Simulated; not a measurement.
Consider an atomisation energy of C₂H₇NSi, SMILES CC1N[SiH2]1 (Python API).

`c2h7nsi.xyz`
```text
11

C    -0.77130    1.19760   -0.22710
C     0.12770    0.30120    0.41120
N    -0.30090   -1.06000    0.64600
Si    0.98060   -1.04080   -0.57120
H    -1.49340    0.74620   -0.96790
H    -1.44010    1.74480    0.52060
H    -0.24900    2.03150   -0.76900
H     0.79860    0.80470    1.14150
H     0.15490   -1.41540    1.55310
H     2.04380   -1.80060    0.03760
H     0.21450   -1.56620   -1.75420
```

The script, `tae_c2h7nsi.py`:
```python
# -*- coding: utf-8 -*-
"""Energy to split C2H7NSi into its atoms."""

from collections import Counter

import dft as az


def energy_of(molecule, charge=0, unpaired=0):
    calc = molecule.calculation().basis(gaussian="6-31G").correlation("MP2", electrons="valence")
    if charge:
        calc = calc.charge(charge)
    if unpaired:
        calc = calc.spin("collinear", total=unpaired)
    report = calc.run(threads=1).report
    if report["published_state_doubts"]:
        print("  doubts:", report["published_state_doubts"])
    return report["free_energy_ev"]

mol = az.Crystal.molecule_from_extxyz("c2h7nsi.xyz")

# unpaired electrons of the ground-state atoms
unpaired = {"C": 2, "N": 3, "Si": 2, "H": 1}
counts = Counter(site.symbol for site in mol.cartesian_sites)
atom_energy = {s: energy_of(az.Crystal.molecule().atom(s, (0, 0, 0)), 0, unpaired[s]) for s in counts}
whole = energy_of(mol, 0, 0)
for s, e in atom_energy.items():
    print(f"{s:2s} x{counts[s]}  {e:14.5f} eV")
print(f"C2H7NSi: {whole:.5f} eV")
split = sum(counts[s] * e for s, e in atom_energy.items()) - whole
print(f"atomisation energy (no zero-point term): {96.485332 * split:.1f} kJ/mol, {split / sum(counts.values()):.3f} eV an atom")
```

What does it cost to take this molecule apart into atoms?

3094.5 kJ/mol from the electronic energies, without the zero-point term.

The output:

Running `python tae_c2h7nsi.py` prints:
```text
C  x2     -1025.90250 eV
N  x1     -1480.61987 eV
Si x1     -7859.81825 eV
H  x7       -13.55761 eV
C2H7NSi: -11519.21903 eV
atomisation energy (no zero-point term): 3094.5 kJ/mol, 2.916 eV an atom
```

Caveats:
- The settings weren't tested for convergence.
- The geometry is a force-field or estimated start, not a minimum of this method, and the basis set is short of its limit. All parts are taken at fixed geometry, without zero-point energy.
- In double-zeta sets correlated atomisation energies come out some 10 to 15 % low.
- Finished in 0.9 s on 1 thread of AMD EPYC 9R14 (Zen 4) (shared host), peak memory 0.17 GiB.

(A comment or docstring line of the script was reworded after the run, the code is as it ran; lines on the test bed's own set-up are left out of the output.)
